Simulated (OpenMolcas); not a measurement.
**Ce²⁺ among point charges: CASSCF levels and susceptibility**

How does a field of 8 point charges split the states of Ce²⁺, and what χT follows?

The numbers are computed with OpenMolcas 26.06 (state-averaged CASSCF, spin-orbit coupling by RASSI with atomic mean-field integrals), except any that are marked as measured or tabulated.

1 further run of the same task is left out (it didn't finish).

**1. The system**

* Species: Ce²⁺ (cerium, Z = 58, 56 electrons)
* Basis: ANO-RCC-VTZP [8s7p5d3f2g1h], 104 functions
* Scalar Hamiltonian: DKH2, point nucleus
* Inactive shells: 1s 2s 2p 3s 3p 3d 4s 4p 4d 5s 5p
* Active space: 2 electrons in 7 orbitals (4f)
* Some configurations of this space: 4f2
* Orbitals: optimised for the highest spin of each parity, averaged over all roots

Outer shells as boxes (Hund's rule):

4f2
```
4f [↑ ][↑ ][  ][  ][  ][  ][  ]
```

The ion sits among 8 point charges of -1 e arranged as a square antiprism (D4d), 2.59 Å from the ion. The active orbitals were held to one l.

The work runs as a chain of OpenMolcas steps in one folder; each step below is one input file. Labels, J, g values, rates, χT and fits are worked out afterwards by a script from the matrices that RASSI stores.

**2. Basis and integrals**

Input file a.inp:

```
&GATEWAY
Coord
1

Ce 0.0 0.0 0.0
Basis=ANO-RCC-VTZP
Group=NoSym
NoMove
AngMom=0.0 0.0 0.0
AMFI
XField
8 Angstrom 0
2.013607 0.834063 1.399222 -1.000000
-0.834063 2.013607 1.399222 -1.000000
-2.013607 -0.834063 1.399222 -1.000000
0.834063 -2.013607 1.399222 -1.000000
2.013607 -0.834063 -1.399222 -1.000000
0.834063 2.013607 -1.399222 -1.000000
-2.013607 0.834063 -1.399222 -1.000000
-0.834063 -2.013607 -1.399222 -1.000000
&SEWARD
```

On the command line:

```console
OMP_NUM_THREADS=1 MOLCAS_MEM=2252 MOLCAS_PROJECT=a pymolcas a.inp > a.log
```

Standard output:

```text
Basis set label: CE.ANO-RCC...8S7P5D3F2G1H.

      Electronic valence basis set:
      ------------------
      Associated Effective Charge  58.000000 au
      Associated Actual Charge     58.000000 au
      Nuclear Model: Point charge

      Shell  nPrim  nBasis  Cartesian Spherical Contaminant
         s      25       8        X
         p      22       7        X
         d      15       5                 X
         f      11       3                 X
         g       4       2                 X
         h       2       1                 X
                  Relativistic Douglas-Kroll-Hess integrals:
                    - DKH order of Hamiltonian: 2
                    - DKH order of Properties : 0
                  Atomic mean-field integrals
```

**3. CASSCF: triplets, 21 roots**

Input file a.inp:

```
&RASSCF
FileOrb=start.orb
Symmetry=1
Spin=3
nActEl=2 0 0
Inactive=27
Ras2=7
CIRoot=21 21 1
SDav=21
CIMx=300
Iter=120 100
PrWF=0.3
OrbListing=Nothing
MaxOrb=0
SupSym
1
21 28 29 30 31 32 33 34 62 63 64 65 66 67 68 69 70 71 72 73 74 75
LevShft=1.5
>>> COPY $Project.JobIph JOB001
```

On the command line:

```console
OMP_NUM_THREADS=1 MOLCAS_MEM=2252 MOLCAS_PROJECT=a pymolcas a.inp > a.log
```

start.orb holds the contracted functions of the basis, ordered by shell, or the orbitals of the step before.

Standard output, cut to the lines that bear on the results:

```text
[...]
      Number of active orbitals                  7
[...]
      Spin quantum number                      1.0
[...]
      Active orbitals                            7
[...]
      Number of CSFs                            21
      Number of root(s) required                21
[...]
      Convergence after 10 iterations
[...]
      Natural orbitals and occupation numbers for root  1
      sym 1:   0.008284   0.277870   0.277870   0.000000   0.713846   0.008284   0.713846
      Natural orbitals and occupation numbers for root  2
      sym 1:  -0.000000   0.350820   0.017677   0.017677   0.631502   0.631502   0.350820
      Natural orbitals and occupation numbers for root  3
      sym 1:   0.017677  -0.000000   0.631502   0.350820   0.350820   0.017677   0.631502
::    RASSCF root number  1 Total energy:  -8855.99033798
::    RASSCF root number  2 Total energy:  -8855.98999648
::    RASSCF root number  3 Total energy:  -8855.98999648
[...]
::    RASSCF root number 18 Total energy:  -8855.96477311
::    RASSCF root number 19 Total energy:  -8855.88394655
::    RASSCF root number 20 Total energy:  -8855.88394655
::    RASSCF root number 21 Total energy:  -8855.87941920
```

**4. Reference wave functions, singlets, 28 roots**

Input file a.inp:

```
&RASSCF
FileOrb=start.orb
Symmetry=1
Spin=1
nActEl=2 0 0
Inactive=27
Ras2=7
CIRoot=28 28 1
SDav=28
CIMx=300
Iter=120 100
PrWF=0.3
OrbListing=Nothing
MaxOrb=0
CIOnly
SupSym
1
21 28 29 30 31 32 33 34 62 63 64 65 66 67 68 69 70 71 72 73 74 75
>>> COPY $Project.JobIph JOB002
```

On the command line:

```console
OMP_NUM_THREADS=1 MOLCAS_MEM=2252 MOLCAS_PROJECT=a pymolcas a.inp > a.log
```

Standard output, cut to the lines that bear on the results:

```text
[...]
      Number of active orbitals                  7
[...]
      Spin quantum number                      0.0
[...]
      Active orbitals                            7
[...]
      Number of CSFs                            28
      Number of root(s) required                28
[...]
      Natural orbitals and occupation numbers for root  1
      sym 1:   0.821360  -0.000000   0.139308   0.039332   0.139308   0.039332   0.821360
      Natural orbitals and occupation numbers for root  2
      sym 1:   0.139308   0.039332   0.821360   0.039332   0.821360  -0.000000   0.139308
      Natural orbitals and occupation numbers for root  3
      sym 1:   0.821845   0.089078  -0.000000   0.821845   0.089078   0.089078   0.089078
::    RASSCF root number  1 Total energy:  -8855.96486414
::    RASSCF root number  2 Total energy:  -8855.96486414
::    RASSCF root number  3 Total energy:  -8855.96429389
[...]
::    RASSCF root number 25 Total energy:  -8855.88852063
::    RASSCF root number 26 Total energy:  -8855.88802630
::    RASSCF root number 27 Total energy:  -8855.88802630
::    RASSCF root number 28 Total energy:  -8855.75338502
```

CIOnly: the orbitals of an earlier block are kept, and only the CI is solved.

**5. State interaction with spin-orbit coupling**

Input file a.inp:

```
&RASSI
NrOfJobIphs=2 21 27
1 2 3 4 5 6 7 8 9 10 11 12 13 14 15 16 17 18 19 20 21
1 2 3 4 5 6 7 8 9 10 11 12 13 14 15 16 17 18 19 20 21 22 23 24 25 26 27
IphNames
JOB001
JOB002
EJob
SpinOrbit
DIPRint=1.0
SOCoupling=1000.0
Subsets=2
Property=9
'ANGMOM' 1 'ANGMOM' 2 'ANGMOM' 3 'MLTPL  1' 1 'MLTPL  1' 2 'MLTPL  1' 3
'AMFI' 1 'AMFI' 2 'AMFI' 3
SOProperty=3
'ANGMOM' 1 'ANGMOM' 2 'ANGMOM' 3
```

Standard output, cut to the lines that bear on the results:

```text
SPIN-FREE ENERGIES:
  (Shifted by EMIN (a.u.) =      -8855.9903379774)
 SF State       Relative EMIN(au)   Rel lowest level(eV)    D:o, cm**(-1)      L_eff
     1             0.0000000000        0.0000000000              0.0000         5.0
     2             0.0003414929        0.0092924957             74.9490         5.0
     3             0.0003414929        0.0092924957             74.9490         5.0
     4             0.0006946697        0.0189029254            152.4624         5.0
     5             0.0006946697        0.0189029254            152.4624         5.0
     6             0.0007124536        0.0193868507            156.3655         5.0
     7             0.0007124551        0.0193868917            156.3658         5.0
     8             0.0010869629        0.0295777678            238.5608         5.0
     9             0.0010869629        0.0295777678            238.5608         5.0
    10             0.0047121675        0.1282246104           1034.2012         5.0
[...]
Eigenvalues of complex Hamiltonian:
   -----------------------------------
  (Shifted by EMIN (a.u.) =      -8855.9903379774)
 SO State       Relative EMIN(au)   Rel lowest level(eV)    D:o, cm**(-1)     J-value
     1            -0.0086058448        0.0000000000              0.0000         4.0
     2            -0.0084223873        0.0049921322             40.2643         3.9
     3            -0.0084223873        0.0049921322             40.2643         3.9
     4            -0.0082454504        0.0098068311             79.0974         3.5
     5            -0.0082454493        0.0098068612             79.0977         3.5
     6            -0.0079457751        0.0179614118            144.8686         2.9
     7            -0.0079457751        0.0179614118            144.8686         2.9
     8            -0.0052368295        0.0916755753            739.4134         1.7
     9            -0.0052368295        0.0916755753            739.4134         1.7
    10            -0.0010324553        0.2060824255           1662.1669         5.0
    11            -0.0010246679        0.2062943317           1663.8760         4.9
[...]
```

These steps took 78 s in all on 1 thread, shared host.

Spin-free states:

```tsv
state	degeneracy	E (cm-1)	free-ion L (%)
triplet	1	0	H (98)
triplet	2	75	H (99)
triplet	2	152	H (100)
triplet	2	156	H (100)
triplet	2	239	H (100)
triplet	2	1034	H (100)
triplet	2	5191	F (100)
triplet	2	5202	F (100)
triplet	2	5490	F (99)
singlet	2	5591	G (100)
triplet	1	5611	F (98)
singlet	2	5716	G (100)
singlet	2	5945	G (100)
singlet	1	6173	G (100)
singlet	2	6208	G (100)
singlet	2	17451	D (99)
singlet	1	17859	D (100)
singlet	2	18310	D (100)
singlet	1	20639	I (100)
singlet	2	20750	I (100)
singlet	2	21074	I (99)
singlet	2	21519	I (100)
singlet	2	22076	I (100)
singlet	2	22346	I (100)
```

With spin-orbit coupling:

| E (cm-1) | Degeneracy | 2S+1 | J | abs mJ (%) | g |
| --- | --- | --- | --- | --- | --- |
| 0.0 | 1 | 3 | 3.98 | 0 (100) |  |
| 40.3 | 2 | 3 | 3.99 | 1 (100) | 0.00 0.00 1.71 |
| 79.1 | 2 | 3 | 4.00 | 2 (100) | 0.00 0.00 3.25 |
| 144.9 | 2 | 3 | 4.00 | 3 (100) | 0.00 0.00 4.88 |
| 739.4 | 2 | 3 | 4.06 | 4 (100) | 0.00 0.00 6.93 |
| 1662 | 1 | 3 | 4.99 | 0 (100) |  |
| 1664 | 2 | 3 | 4.98 | 1 (100) | 0.00 0.00 2.04 |
| 1708 | 2 | 3 | 4.99 | 2 (100) | 0.00 0.00 4.15 |
| 1773 | 2 | 3 | 5.00 | 3 (100) | 0.00 0.00 6.15 |
| 2003 | 2 | 3 | 4.95 | 4 (100) | 0.00 0.00 7.89 |
| 2424 | 2 | 3 | 5.05 | 5 (100) | 0.00 0.00 10.72 |
| 3369 | 1 | 3 | 5.96 | 0 (100) |  |
| 3403 | 2 | 3 | 5.97 | 1 (100) | 0.00 0.00 2.26 |
| 3469 | 2 | 3 | 5.99 | 2 (100) | 0.00 0.00 4.62 |
| 3512 | 2 | 3 | 6.00 | 3 (100) | 0.00 0.00 6.99 |
| 3554 | 2 | 3 | 5.99 | 4 (100) | 0.00 0.00 9.22 |
| 3795 | 2 | 3 | 5.95 | 5 (100) | 0.00 0.00 11.28 |
| 4394 | 2 | 3 | 6.00 | 6 (100) | 0.00 0.00 14.00 |
| 5749 | 2 | 3 | 2.01 | 2 (100) | 0.00 0.00 2.61 |
| 5885 | 2 | 3 | 2.05 | 1 (100) | 0.00 0.00 0.93 |
| 6071 | 1 | 3 | 2.03 | 0 (100) |  |
| 6690 | 2 | 3 | 3.80 | 2 (100) | 0.00 0.00 3.80 |
| 6742 | 2 | 1 | 4.00 | 3 (100) | 0.00 0.00 6.67 |
| 6794 | 2 | 3 | 3.00 | 3 (100) | 0.00 0.00 6.49 |

The table of states holds 24 of 27 computed; the rest, higher up, is left out. Principal g values are given for doublets only; a zero marks a field direction without first-order Zeeman splitting.

Powder χT (cm³ K/mol): 0.11 at 2 K, 0.27 at 5 K, 0.54 at 10 K, 0.98 at 20 K, 1.43 at 50 K, 1.54 at 100 K, 1.57 at 150 K, 1.58 at 200 K, 1.60 at 250 K, 1.61 at 300 K.

Stevens parameters of the J = 4 multiplet, 739 cm⁻¹ wide (cm⁻¹): B20 = 1.472e+01, B40 = 1.133e-01, B60 = 1.824e-03.

Orbitals of the lowest block (energies include the constant potential of the surroundings):

```tsv
shell	space	energy (hartree)	mean occupation	⟨r²⟩ (bohr²)
1s	inactive	-1490.7596	2.000	0.000786
2s	inactive	-241.5831	2.000	0.0130
2p	inactive	-216.3174	6.000	0.0104
3s	inactive	-52.5578	2.000	0.0879
3p	inactive	-44.2948	6.000	0.0879
3d	inactive	-32.4078	10.000	0.0753
4s	inactive	-10.2039	2.000	0.460
4p	inactive	-7.4043	6.000	0.519
4d	inactive	-3.2267	10.000	0.654
4f	RAS2		2.000	1.74
5s	inactive	-0.5503	2.000	2.77
5p	inactive	0.2183	6.000	3.69
```

**6. Results**

| quantity | value |
| --- | --- |
| method | CASSCF |
| spin-free ground state | triplet, 1-fold in its orbital part |
| first state of the same spin within the active space | triplet at 74.9 cm⁻¹ |
| lowest level | 1-fold |
| next level | 40.3 cm⁻¹ |
| χT at 300 K | 1.61 cm³ K/mol |
| effective moment at 300 K | 3.59 μB |

What this shows: The spin-free ground state (triplet) comes to 98 % from free-ion H terms and keeps the highest spin of the shell. The singlets rest on orbitals optimised for another spin in at least one step, which raises them against the optimised states. Not all states of the active space went into the spin-orbit step. Point charges carry no covalency, so the field is a model and not that of real ligands.
